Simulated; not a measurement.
# CdBiCl3: one candidate structure, part 2 of 3

Where does CdBiCl3 go from the start given, cubic perovskite type (Pm-3m, No. 221)?

DFT r2SCAN, scalar-relativistic, plane waves, PAW. The steps go on from the part before.

### 3 Full relaxation

File input.yaml:

```yaml
crystal:
  lattice:
    - [5.0056329352, 0.0, 0.0]
    - [0.0, 5.0056329352, 0.0]
    - [0.0, 0.0, 5.0056329352]
  atoms:
    - { symbol: Cd, position: [0.5, 0.5, 0.5] }
    - { symbol: Bi, position: [0.0, 0.0, 0.0] }
    - { symbol: Cl, position: [0.0, 0.5, 0.5] }
    - { symbol: Cl, position: [0.5, 0.0, 0.5] }
    - { symbol: Cl, position: [0.5, 0.5, 0.0] }
basis:
  ecutwfc: 500
kpoints:
  mp_grid: { grid: [8, 8, 8] }
hamiltonian:
  xc: r2scan
scf:
  occupations: { method: gaussian, width: 0.1 }
output:
  forces: true
  stress: true
  eigenvalues: true
relax:
  adjacent_minimum: "off"
  f_tol: 0.01
  max_steps: 80
  cell: { stress_tol: 0.05 }
```

The run is started by

```
> dft run input.yaml --threads 1 --pin off --max-ram 2560MiB --backend cpu --events-out ev --progress --plain --runs-dir out
```

The program printed:

```text
Warning: RAYON_NUM_THREADS=1 ignored (pool sized by the plan → 1); use --threads N
Engine: dft, x86_64-unknown-linux-gnu
Pseudopotentials: kind: paw
Pseudopotential: Cd, paw, valence charge 20, recommended cutoff 500 eV (meta_gga), Cd.paw
Pseudopotential: Bi, paw, valence charge 15, recommended cutoff 500 eV (meta_gga), Bi.paw
Pseudopotential: Cl, paw, valence charge 7, recommended cutoff 500 eV (meta_gga), Cl.paw
Functional definition: r2SCAN
  parameter k0 = 0.174
  parameter k1 = 0.065
  parameter a1 = 4.9479
  exchange = r2scan_x(k0 = k0, k1 = k1, a1 = a1)
  correlation = r2scan_c
Crystal: 5 atoms, lattice volume = 125.423 Å³
Basis set: ecut = 500 eV, 3191 PW (Γ), exchange–correlation on 160×160×160 points (64 copies of the dense FFT grid, shifted against one another)
Bands: 34, of which v1, the nominal top of the filled ones, is band 28 counted from 1 (27 counted from 0)
Symmetry: 48 space group operations
Space group: Pm-3m (ITA 221), of the structure as read, at distance tolerance 5.0e-5 Å
k-points: 35 of 512
Non-local potential: Cd, projectors of the file, l = 0: 3, l = 1: 2, l = 2: 2, l = 3: 1
Non-local potential: Bi, projectors of the file, l = 0: 2, l = 1: 2, l = 2: 2, l = 3: 2
Non-local potential: Cl, projectors of the file, l = 0: 2, l = 1: 2, l = 2: 2
PAW form: soft (Blöchl's): semilocal exchange-correlation on the pseudo side does not see the compensation charge
PAW frozen core: Cd, regenerated for the run's functional (the file was generated under x = pbe(κ = 0.804, μ = 0.2195149727645171), c = pbe(β = 0.06672455060314922))
PAW frozen core: Bi, regenerated for the run's functional (the file was generated under x = pbe(κ = 0.804, μ = 0.2195149727645171), c = pbe(β = 0.06672455060314922))
PAW frozen core: Cl, regenerated for the run's functional (the file was generated under x = pbe(κ = 0.804, μ = 0.2195149727645171), c = pbe(β = 0.06672455060314922))
PAW one-centre angular grid: Cd, 590 points (default); XC on 160 Gauss nodes
PAW one-centre angular grid: Bi, 590 points (default); XC on 160 Gauss nodes
PAW one-centre angular grid: Cl, 302 points (default); XC on 160 Gauss nodes
Initial density: superposition of atomic densities (neutral atoms: chi_scale 0, normalization atom), corrected by the library's trained network
Initial wavefunctions: pseudopotential atomic-orbital guess
Functional: x = r2scan, c = r2scan; τ floored in thin density (d = 2e-4 eV/Å³)
SCF iter   1: F=—  HF=-23932.556805 eV  |F-HF|=—  |Δ(HF+E_count)|=         —  Δρ=5.36e-3  dr2=2.51e-2  dr2_τ=2.06e-2  ethr=1.77e-3  ⟨swp⟩=8.7  Hψ=5489  notcnv=0
preconditioner: auto → Kerker (q_TF=auto, 2.385 Å⁻¹)  [metal: Δε(μ)=0.031 eV  Ē_g=11.932 eV  σ=0.100 eV  W_gap=0.17  n_scr=26 (ndim 8)  ℏωp=20.4 eV  f_vac=0.002  D(μ)=2.14/eV (n_scr^D=6)]
SCF iter   2: F=—  HF=-23932.582017 eV  |F-HF|=—  |Δ(HF+E_count)|=   2.52e-2  Δρ=3.28e-3  dr2=1.05e-2  dr2_τ=6.60e-4  ethr=4.49e-5  ⟨swp⟩=2.1  Hψ=2225  notcnv=0  defer=12
SCF iter   3: F=—  HF=-23932.583140 eV  |F-HF|=—  |Δ(HF+E_count)|=   1.12e-3  Δρ=5.91e-4  dr2=1.38e-3  dr2_τ=4.29e-5  ethr=1.87e-5  ⟨swp⟩=2.3  Hψ=1734  notcnv=0  defer=12
SCF iter   4: F=—  HF=-23932.582876 eV  |F-HF|=—  |Δ(HF+E_count)|=   2.63e-4  Δρ=2.36e-4  dr2=2.57e-4  dr2_τ=1.63e-6  ethr=2.46e-6  ⟨swp⟩=2.6  Hψ=1732  notcnv=0  defer=12
SCF iter   5: F=—  HF=-23932.582794 eV  |F-HF|=—  |Δ(HF+E_count)|=   8.22e-5  Δρ=7.43e-5  dr2=1.45e-5  dr2_τ=3.41e-7  ethr=4.58e-7  ⟨swp⟩=2.0  Hψ=1708  notcnv=0  defer=12
SCF iter   6: F=—  HF=-23932.582778 eV  |F-HF|=—  |Δ(HF+E_count)|=   1.63e-5  Δρ=2.27e-5  dr2=1.13e-6  dr2_τ=2.22e-8  ethr=2.58e-8  ⟨swp⟩=2.0  Hψ=1746  notcnv=0  defer=12
SCF iter   7: F=-23932.582778 eV  HF=-23932.582778 eV  |F-HF|=5.97e-9  |Δ(HF+E_count)|=   1.07e-7  Δρ=6.91e-6  dr2=9.73e-8  dr2_τ=3.20e-9  ethr=1.79e-10  ⟨swp⟩=8.0  Hψ=6575  notcnv=0
SCF 1 converged in 7 iterations: F = -23932.582778 eV  dr2 = 9.73e-8
relax step   1: F+E_penalty+E_count = -23932.58277793 eV  Δ(F+E_penalty+E_count) = +0.000e0 eV  max|allowed force component| = 1.683e-29 eV/Å  Δτ_max = 0.0000 Å  P = +3.620 GPa  Ω = 125.423 Å³  (7 SCF iters, dr2 threshold 1.00e-7 eV, accepted)
Crystal: 5 atoms, lattice volume = 133.716 Å³
Basis set: ecut = 500 eV, 3407 PW (Γ), exchange–correlation on 160×160×160 points (64 copies of the dense FFT grid, shifted against one another)
Initial density: handed on by an earlier stage of this run
Initial wavefunctions: those handed on with the density
iter 1 solved again at ethr=5.63e-5 eV; its pass at ethr=3.10e-3 eV (dr2=3.16e-2 eV) is discarded
SCF iter   1: F=—  HF=-23932.477089 eV  |F-HF|=—  |Δ(HF+E_count)|=         —  Δρ=3.15e-3  dr2=2.99e-2  dr2_τ=1.55e-1  ethr=5.63e-5  ⟨swp⟩=1.9  Hψ=6374  notcnv=0
preconditioner: auto → LDOS  [metal: Δε(μ)=0.012 eV  Ē_g=11.625 eV  σ=0.100 eV  W_gap=0.07  n_scr=26 (ndim 8)  ℏωp=19.8 eV  f_vac=0.013  D(μ)=2.95/eV (n_scr^D=18)  β→1.0]
SCF iter   2: F=—  HF=-23932.683096 eV  |F-HF|=—  |Δ(HF+E_count)|=   2.06e-1  Δρ=2.45e-3  dr2=1.30e-2  dr2_τ=1.16e-3  ethr=5.34e-5  ⟨swp⟩=3.6  Hψ=2799  notcnv=0
SCF iter   3: F=—  HF=-23932.678719 eV  |F-HF|=—  |Δ(HF+E_count)|=   4.38e-3  Δρ=9.83e-4  dr2=1.14e-3  dr2_τ=3.22e-5  ethr=2.32e-5  ⟨swp⟩=2.1  Hψ=1859  notcnv=0
SCF iter   4: F=—  HF=-23932.678539 eV  |F-HF|=—  |Δ(HF+E_count)|=   1.80e-4  Δρ=4.80e-4  dr2=2.77e-4  dr2_τ=1.68e-5  ethr=2.03e-6  ⟨swp⟩=2.0  Hψ=2132  notcnv=0
SCF iter   5: F=—  HF=-23932.678463 eV  |F-HF|=—  |Δ(HF+E_count)|=   7.66e-5  Δρ=1.46e-4  dr2=4.50e-5  dr2_τ=4.68e-7  ethr=4.95e-7  ⟨swp⟩=2.4  Hψ=1973  notcnv=0
SCF iter   6: F=—  HF=-23932.678459 eV  |F-HF|=—  |Δ(HF+E_count)|=   3.34e-6  Δρ=3.67e-5  dr2=2.88e-6  dr2_τ=6.30e-8  ethr=8.04e-8  ⟨swp⟩=2.2  Hψ=1773  notcnv=0
SCF iter   7: F=-23932.678459 eV  HF=-23932.678459 eV  |F-HF|=5.68e-10  |Δ(HF+E_count)|=   1.26e-7  Δρ=2.11e-6  dr2=4.32e-9  dr2_τ=1.00e-9  ethr=8.93e-10  ⟨swp⟩=8.5  Hψ=5863  notcnv=0
SCF 2 converged in 7 iterations: F = -23932.678459 eV  dr2 = 4.32e-9
relax step   2: F+E_penalty+E_count = -23932.67845906 eV  Δ(F+E_penalty+E_count) = -9.568e-2 eV  max|allowed force component| = 2.257e-28 eV/Å  Δτ_max = 0.0000 Å  P = +0.334 GPa  Ω = 133.716 Å³  energy of the carried Pulay correction = -1.596e-3 eV  (7 SCF iters, dr2 threshold 5.00e-7 eV, accepted)
Crystal: 5 atoms, lattice volume = 134.620 Å³
iter 1 solved again at ethr=7.54e-7 eV; its pass at ethr=3.10e-3 eV (dr2=4.22e-4 eV) is discarded
SCF iter   1: F=—  HF=-23932.677129 eV  |F-HF|=—  |Δ(HF+E_count)|=         —  Δρ=3.19e-4  dr2=3.16e-4  dr2_τ=1.65e-3  ethr=7.54e-7  ⟨swp⟩=2.1  Hψ=5694  notcnv=0
preconditioner: auto → LDOS  [metal: Δε(μ)=0.008 eV  Ē_g=11.618 eV  σ=0.100 eV  W_gap=0.05  n_scr=26 (ndim 8)  ℏωp=19.7 eV  f_vac=0.013  D(μ)=2.86/eV (n_scr^D=18)  β→1.0]
SCF iter   2: F=—  HF=-23932.679397 eV  |F-HF|=—  |Δ(HF+E_count)|=   2.27e-3  Δρ=2.64e-4  dr2=1.54e-4  dr2_τ=1.22e-5  ethr=5.65e-7  ⟨swp⟩=3.1  Hψ=2596  notcnv=0
SCF iter   3: F=—  HF=-23932.679347 eV  |F-HF|=—  |Δ(HF+E_count)|=   4.93e-5  Δρ=1.06e-4  dr2=1.36e-5  dr2_τ=3.39e-7  ethr=2.74e-7  ⟨swp⟩=2.0  Hψ=1844  notcnv=0
SCF iter   4: F=—  HF=-23932.679345 eV  |F-HF|=—  |Δ(HF+E_count)|=   2.30e-6  Δρ=4.75e-5  dr2=3.06e-6  dr2_τ=1.78e-7  ethr=2.44e-8  ⟨swp⟩=2.0  Hψ=2057  notcnv=0
SCF iter   5: F=—  HF=-23932.679344 eV  |F-HF|=—  |Δ(HF+E_count)|=   6.43e-7  Δρ=1.50e-5  dr2=5.18e-7  dr2_τ=4.73e-9  ethr=5.47e-9  ⟨swp⟩=2.0  Hψ=1647  notcnv=0
SCF iter   6: F=-23932.679344 eV  HF=-23932.679344 eV  |F-HF|=2.07e-8  |Δ(HF+E_count)|=   4.47e-8  Δρ=4.60e-6  dr2=4.37e-8  dr2_τ=9.74e-10  ethr=4.98e-10  ⟨swp⟩=6.9  Hψ=4941  notcnv=0
SCF 3 converged in 6 iterations: F = -23932.679344 eV  dr2 = 4.37e-8
relax step   3: F+E_penalty+E_count = -23932.67934430 eV  Δ(F+E_penalty+E_count) = -8.852e-4 eV  max|allowed force component| = 1.386e-29 eV/Å  Δτ_max = 0.0000 Å  P = +0.042 GPa  Ω = 134.620 Å³  energy of the carried Pulay correction = -1.764e-3 eV  (6 SCF iters, dr2 threshold 2.79e-7 eV, accepted)
Initial wavefunctions: pseudopotential atomic-orbital guess (no wavefunctions were taken with the density)
iter 1 solved again at ethr=1.09e-7 eV; its pass at ethr=3.10e-3 eV (dr2=6.10e-5 eV) is discarded
SCF iter   1: F=—  HF=-23932.678719 eV  |F-HF|=—  |Δ(HF+E_count)|=         —  Δρ=4.19e-4  dr2=6.21e-6  dr2_τ=1.78e-5  ethr=1.09e-7  ⟨swp⟩=3.5  Hψ=8673  notcnv=0
preconditioner: auto → LDOS  [metal: Δε(μ)=0.008 eV  Ē_g=11.622 eV  σ=0.100 eV  W_gap=0.04  n_scr=26 (ndim 8)  ℏωp=19.7 eV  f_vac=0.013  D(μ)=2.84/eV (n_scr^D=18)  β→1.0]
SCF iter   2: F=—  HF=-23932.681434 eV  |F-HF|=—  |Δ(HF+E_count)|=   2.71e-3  Δρ=1.78e-5  dr2=2.17e-7  dr2_τ=1.78e-8  ethr=1.11e-8  ⟨swp⟩=2.0  Hψ=2157  notcnv=0
SCF iter   3: F=—  HF=-23932.681422 eV  |F-HF|=—  |Δ(HF+E_count)|=   1.14e-5  Δρ=1.58e-5  dr2=2.47e-7  dr2_τ=8.96e-9  ethr=3.88e-10  ⟨swp⟩=2.0  Hψ=2188  notcnv=0
SCF iter   4: F=—  HF=-23932.681422 eV  |F-HF|=—  |Δ(HF+E_count)|=   8.63e-8  Δρ=1.45e-6  dr2=2.98e-9  dr2_τ=1.13e-10  ethr=3.88e-10  ⟨swp⟩=2.0  Hψ=2060  notcnv=0
SCF iter   5: F=—  HF=-23932.681422 eV  |F-HF|=—  |Δ(HF+E_count)|=   1.56e-9  Δρ=3.71e-7  dr2=1.80e-10  dr2_τ=1.75e-11  ethr=5.33e-12  ⟨swp⟩=2.0  Hψ=2066  notcnv=0
SCF iter   6: F=-23932.681422 eV  HF=-23932.681422 eV  |F-HF|=1.46e-11  |Δ(HF+E_count)|=  1.53e-10  Δρ=9.64e-8  dr2=2.86e-11  dr2_τ=6.96e-13  ethr=1.00e-12  ⟨swp⟩=7.6  Hψ=5550  notcnv=0
SCF 4 converged in 6 iterations: F = -23932.681422 eV  dr2 = 2.86e-11
relax step   4: F+E_penalty+E_count = -23932.68142232 eV  Δ(F+E_penalty+E_count) = -2.078e-3 eV  max|allowed force component| = 3.077e-29 eV/Å  Δτ_max = 0.0000 Å  P = +0.052 GPa  Ω = 134.620 Å³  stress off target by 5.18e-2 GPa  SCF on the basis re-selected at this cell (its energy is not comparable with the rows above)  (6 SCF iters)
basis re-selected at this cell: Δ(F+E_penalty+E_count) = -2.078e-3 eV, ΔP = +0.010 GPa vs the last step (what re-selecting the basis moved, of the pressure what is left beyond the Pulay correction that the steps carried, after the strain that the cell walked since its last selection, with what the two solves' SCF thresholds leave and, on support functions, any second-order correction that the steps lacked; it is no measure of the basis error at this ecutwfc). This SCF's stress stands 5.18e-2 GPa from its target on what of the cell is left free (relax.cell.stress_tol is 5.00e-2 GPa) and its largest allowed force component is 3.08e-29 eV/Å (relax.f_tol is 1.00e-2 eV/Å): not within both, so this SCF does not close the relaxation
Crystal: 5 atoms, lattice volume = 134.782 Å³
iter 1 solved again at ethr=2.48e-8 eV; its pass at ethr=3.10e-3 eV (dr2=1.39e-5 eV) is discarded
SCF iter   1: F=—  HF=-23932.681350 eV  |F-HF|=—  |Δ(HF+E_count)|=         —  Δρ=5.65e-5  dr2=9.90e-6  dr2_τ=5.21e-5  ethr=2.48e-8  ⟨swp⟩=2.1  Hψ=5690  notcnv=0
preconditioner: auto → LDOS  [metal: Δε(μ)=0.008 eV  Ē_g=11.615 eV  σ=0.100 eV  W_gap=0.04  n_scr=26 (ndim 8)  ℏωp=19.7 eV  f_vac=0.013  D(μ)=2.86/eV (n_scr^D=18)  β→1.0]
SCF iter   2: F=—  HF=-23932.681431 eV  |F-HF|=—  |Δ(HF+E_count)|=   8.03e-5  Δρ=4.70e-5  dr2=4.87e-6  dr2_τ=3.81e-7  ethr=1.77e-8  ⟨swp⟩=2.5  Hψ=2220  notcnv=0
SCF iter   3: F=—  HF=-23932.681419 eV  |F-HF|=—  |Δ(HF+E_count)|=   1.14e-5  Δρ=1.89e-5  dr2=4.32e-7  dr2_τ=1.05e-8  ethr=8.69e-9  ⟨swp⟩=2.1  Hψ=1799  notcnv=0
SCF iter   4: F=—  HF=-23932.681419 eV  |F-HF|=—  |Δ(HF+E_count)|=   7.14e-8  Δρ=8.43e-6  dr2=9.69e-8  dr2_τ=5.65e-9  ethr=7.71e-10  ⟨swp⟩=2.0  Hψ=2057  notcnv=0
SCF iter   5: F=—  HF=-23932.681419 eV  |F-HF|=—  |Δ(HF+E_count)|=   1.98e-8  Δρ=2.69e-6  dr2=1.65e-8  dr2_τ=1.49e-10  ethr=1.73e-10  ⟨swp⟩=2.0  Hψ=1657  notcnv=0
SCF iter   6: F=-23932.681419 eV  HF=-23932.681419 eV  |F-HF|=7.46e-10  |Δ(HF+E_count)|=   1.64e-9  Δρ=8.67e-7  dr2=1.55e-9  dr2_τ=3.29e-11  ethr=1.20e-11  ⟨swp⟩=5.6  Hψ=4434  notcnv=0
SCF 5 converged in 6 iterations: F = -23932.681419 eV  dr2 = 1.55e-9
relax step   5: F+E_penalty+E_count = -23932.68141921 eV  Δ(F+E_penalty+E_count) = +3.106e-6 eV  max|allowed force component| = 5.101e-30 eV/Å  Δτ_max = 0.0000 Å  P = +0.001 GPa  Ω = 134.782 Å³  energy of the carried Pulay correction = -2.963e-5 eV  (6 SCF iters, dr2 threshold 6.72e-9 eV, accepted)
iter 1 solved again at ethr=9.48e-8 eV; its pass at ethr=3.10e-3 eV (dr2=5.31e-5 eV) is discarded
SCF iter   1: F=—  HF=-23932.681449 eV  |F-HF|=—  |Δ(HF+E_count)|=         —  Δρ=1.99e-6  dr2=2.30e-9  dr2_τ=3.43e-9  ethr=9.48e-8  ⟨swp⟩=3.7  Hψ=8769  notcnv=0
eigensolver tolerance schedule: the retry pair's looser diagonalisation over-reported the residual by 23096.03 of it (diagonalisation noise at 2.40 of the residual, at the tolerance the schedule requests for it); recorded, not acted on — ethr = c·dr2/N_el stays at c = 1.0e-1
preconditioner: auto → LDOS  [metal: Δε(μ)=0.008 eV  Ē_g=11.616 eV  σ=0.100 eV  W_gap=0.04  n_scr=26 (ndim 8)  ℏωp=19.7 eV  f_vac=0.013  D(μ)=2.85/eV (n_scr^D=18)  β→1.0]
SCF iter   2: F=—  HF=-23932.681447 eV  |F-HF|=—  |Δ(HF+E_count)|=   1.82e-6  Δρ=8.48e-7  dr2=7.94e-10  dr2_τ=5.35e-11  ethr=4.10e-12  ⟨swp⟩=4.0  Hψ=3649  notcnv=0
SCF iter   3: F=—  HF=-23932.681447 eV  |F-HF|=—  |Δ(HF+E_count)|=  1.20e-10  Δρ=5.13e-7  dr2=3.15e-10  dr2_τ=1.37e-11  ethr=1.42e-12  ⟨swp⟩=2.0  Hψ=2145  notcnv=0
SCF iter   4: F=-23932.681447 eV  HF=-23932.681447 eV  |F-HF|=1.82e-11  |Δ(HF+E_count)|=  8.73e-11  Δρ=1.48e-7  dr2=4.14e-11  dr2_τ=2.06e-12  ethr=1.00e-12  ⟨swp⟩=6.7  Hψ=5846  notcnv=0
SCF 6 converged in 4 iterations: F = -23932.681447 eV  dr2 = 4.14e-11
relax step   6: F+E_penalty+E_count = -23932.68144679 eV  Δ(F+E_penalty+E_count) = -2.758e-5 eV  max|allowed force component| = 1.441e-29 eV/Å  Δτ_max = 0.0000 Å  P = +0.001 GPa  Ω = 134.782 Å³  stress off target by 9.34e-4 GPa  SCF on the basis re-selected at this cell (its energy is not comparable with the rows above)  (4 SCF iters)
basis re-selected at this cell: Δ(F+E_penalty+E_count) = -2.758e-5 eV, ΔP = +0.000 GPa vs the last step (what re-selecting the basis moved, of the pressure what is left beyond the Pulay correction that the steps carried, after the strain that the cell walked since its last selection, with what the two solves' SCF thresholds leave and, on support functions, any second-order correction that the steps lacked; it is no measure of the basis error at this ecutwfc). This SCF's stress stands 9.34e-4 GPa from its target on what of the cell is left free (relax.cell.stress_tol is 5.00e-2 GPa) and its largest allowed force component is 1.44e-29 eV/Å (relax.f_tol is 1.00e-2 eV/Å): within both
SCF converged after 4 iterations
Free energy (F): -23932.681447 eV
Harris-Foulkes:  -23932.681447 eV  (|F-HF|=1.82e-11)
Internal energy: -23932.667187 eV  (E = F + TS)
E sigma→0 (E₀):  -23932.674317 eV
Entropy (-TS):   -0.014260 eV (-2.852 meV/atom)
Fermi energy:    7.027183 eV
--- Per-component energies (eV) ---
  E_band       = -759.202232
  E_kinetic    = 1285.786353
  E_local      = -6603.875746  (includes V_loc(G=0)·N_el)
  E_nonlocal   = 683.542543
  E_hartree    = 2736.728645
  E_xc         = -618.360479
  E_vxc        = -801.029735  (∫ρ·V_xc dr)
  E_paw        = -16795.855727  (= ΣΔE_a)
  E_vpaw       = -845.632873  (= ΣTr[D̂ρ^β])
  E_aug_tail   = -0.000163  (compensation charges beyond the density's cutoff)
  E_vtau       = 48.550396  (kinetic-family band-sum trace: ∫τ·v_τ [+ j·A + Jᵃ·Aᵃ] dr)
  E_ewald      = -4620.534170
  E_core_change = -0.098444  (= ΣΔE_core)
  E_smearing   = -0.014260  (= −TS)
  E_closure    = 0.000000  (closes the sum)
  Σ components = -23932.681447   (vs F -23932.681447, Δ=0.00e0)
--- Forces (eV/Å), atoms counted from 1 ---
  atom   1  Cd    -0.00000000     0.00000000    -0.00000000
  atom   2  Bi    -0.00000000     0.00000000    -0.00000000
  atom   3  Cl     0.00000000    -0.00000000    -0.00000000
  atom   4  Cl    -0.00000000     0.00000000    -0.00000000
  atom   5  Cl     0.00000000     0.00000000    -0.00000000
  max |Σ_I F_I| component: 2.26e-29 eV/Å
--- Stress (GPa, compression-positive) ---
        0.000934       0.000000      -0.000000
        0.000000       0.000934      -0.000000
       -0.000000      -0.000000       0.000934
  P = ⅓ Tr σ = 0.0009 GPa (0.009 kbar)
--- Band table (eV; the first three rows and the last of 35) ---
  k-point 0: bands = ["-98.9609", "-59.1454", "-59.1454", "-59.1454", "-17.3725", "-17.3725", "-17.3706", "-17.3706", "-17.3706", "-10.2732", "-9.6142", "-9.6142", "-4.0256", "-2.4256", "-2.4256", "-2.4256", "-2.1014", "-2.1014", "0.9510", "0.9510", "0.9510", "3.1567", "3.1567", "3.1567", "3.1860", "3.1860", "3.1860", "6.9487", "7.7914", "7.7914", "7.7914", "12.0785", "12.0785", "13.0483"]
  k-point 1: bands = ["-98.9609", "-59.1454", "-59.1454", "-59.1454", "-17.3725", "-17.3723", "-17.3706", "-17.3706", "-17.3706", "-10.2452", "-9.6213", "-9.6135", "-4.0444", "-2.4337", "-2.4337", "-2.4255", "-2.2534", "-2.1013", "0.9938", "0.9938", "1.1148", "3.1052", "3.1268", "3.1268", "3.1603", "3.1915", "3.1915", "7.2345", "7.5259", "7.7062", "7.7062", "12.2575", "12.3314", "13.3926"]
  k-point 2: bands = ["-98.9609", "-59.1454", "-59.1454", "-59.1454", "-17.3724", "-17.3718", "-17.3708", "-17.3708", "-17.3706", "-10.1713", "-9.6441", "-9.6120", "-4.0881", "-2.5778", "-2.4531", "-2.4531", "-2.4252", "-2.1012", "1.1039", "1.1039", "1.4820", "2.9974", "3.0235", "3.0235", "3.0999", "3.2289", "3.2289", "6.9123", "7.5142", "7.5142", "8.0573", "12.7473", "12.8973", "13.7054"]
  k-point 34: bands = ["-98.9609", "-59.1454", "-59.1454", "-59.1454", "-17.3718", "-17.3718", "-17.3718", "-17.3701", "-17.3701", "-9.6627", "-9.6627", "-9.6627", "-4.0539", "-3.1270", "-3.1270", "-2.5473", "-2.5473", "-2.5473", "-0.9905", "1.7789", "1.7789", "1.7789", "3.8609", "3.8609", "3.8609", "4.2594", "4.2594", "7.8239", "7.8239", "7.8239", "11.3137", "11.3137", "11.3137", "13.6258"]
--- Relaxed structure (4 steps of the walk, 4 accepted, 2 SCFs on fresh bases) ---
  F+E_penalty+E_count = -23932.68144679 eV   max|allowed force component| = 1.441e-29 eV/Å   (the final SCF, on the basis selected at the relaxed cell)
  cell:  # Å, volume = 134.7815 Å³
    - [5.127158764612712, 5.135813185032629e-34, 7.703719777548943e-34]
    - [5.135813185032629e-34, 5.127158764612712, 0.0]
    - [2.5679065925163143e-34, 0.0, 5.127158764612712]
  atoms:
    - { symbol: Cd, position: [0.5, 0.5, 0.5] }
    - { symbol: Bi, position: [-9.234060759858614e-35, 3.086035931098423e-36, 1.643213937421692e-36] }
    - { symbol: Cl, position: [3.5910236290340126e-35, 0.5, 0.5] }
    - { symbol: Cl, position: [0.5, -3.7272901504525986e-36, 0.5] }
    - { symbol: Cl, position: [0.5, 0.5, -7.61489385498732e-37] }
```

Run time: 1.9 min. Hardware: 1 thread of Intel Xeon Platinum 8488C (Sapphire Rapids), shared host; peak memory 0.84 GiB.

Step by step:

| step | energy from step 1 (eV/cell) | largest force component (eV/Å) | pressure (GPa) | volume (Å³) |
| --- | --- | --- | --- | --- |
| 1 | 0.0000 | 0.0000 | 3.62 | 125.42 |
| 2 | -0.0957 | 0.0000 | 0.33 | 133.72 |
| 3 | -0.0966 | 0.0000 | 0.04 | 134.62 |
| 4 | -0.0986 | 0.0000 | 0.05 | 134.62 |
| 5 | -0.0986 | 0.0000 | 0.00 | 134.78 |
| 6 | -0.0987 | 0.0000 | 0.00 | 134.78 |

Step 1 is the start. Steps 4, 6 each repeat the geometry before them on a plane-wave basis chosen anew, so the energy can jump there without any move.

|  | before | after | change |
| --- | --- | --- | --- |
| a (Å) | 5.006 | 5.127 | +2.4 % |
| b (Å) | 5.006 | 5.127 | +2.4 % |
| c (Å) | 5.006 | 5.127 | +2.4 % |
| volume (Å³/atom) | 25.08 | 26.96 | +7.5 % |
| shortest distance (Å) | 2.503 | 2.564 | +2.4 % |
| space group (0.01 Å) | Pm-3m | Pm-3m | same |

The run keeps the 48 symmetry operations of the start, so it could not have lowered the symmetry.

(Continued in part 3 of 3.)
